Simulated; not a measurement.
# YMg: the cost of one run

Computed with an electronic-structure code (DFT PBE, scalar-relativistic, plane waves, PAW, unless a step's input says otherwise).

### Step 1. Starting point

Symmetry: P-6m2, No. 187, hexagonal system. The conventional cell has a = 5.810 Å, b = 5.810 Å, c = 14.000 Å, α = 90.00°, β = 90.00°, γ = 120.00°. Y (site symmetry -6m2) is surrounded by 3 Mg at 3.35 Å. Mg (site symmetry -6m2) is surrounded by 3 Y at 3.35 Å.

Coordinates:

```xyz
2
Lattice="5.8097 0.0000 0.0000 -2.9048 5.0313 0.0000 0.0000 0.0000 14.0000" Properties=species:S:1:pos:R:3 pbc="T T F"
Y     0.0000    3.3542    7.0000
Mg    0.0000    0.0000    7.0000
```

The cell is invented: species swapped into a sheet modelled on a layer of ZnAs, with Mg on the As sites and Y on the Zn sites. The dimensions are guesses.

Only a and b are periodic; c spans vacuum, so the box's volume, pressure and space group aren't properties of the sheet.

### Step 2. A first look at the guess

Contents of input.yaml:

```yaml
crystal:
  lattice:
    - [5.80966942, 0.0, 0.0]
    - [-2.9048354, 5.03132086, 0.0]
    - [0.0, 0.0, 14.0]
  atoms:
    - { symbol: "Y", position: [0.33333333, 0.66666667, 0.5] }
    - { symbol: Mg, position: [0.0, 0.0, 0.5] }
  periodic: [true, true, false]
basis:
  ecutwfc: 420
kpoints:
  mp_grid: { grid: [3, 3, 1] }
hamiltonian:
  xc: pbe
scf:
  occupations: { method: gaussian, width: 0.1 }
  lower_state_search: "off"
output:
  forces: true
  stress: true
  eigenvalues: true
```

Command:

```console
dft run input.yaml --threads 1 --pin off --max-ram 2048MiB --backend cpu --events-out ev --progress --plain --runs-dir out
```

Q: Estimate wall time and peak memory on 1 thread of Intel Xeon 6975P-C (Granite Rapids), shared host.

About 3 s, with a peak of 0.61 GiB.
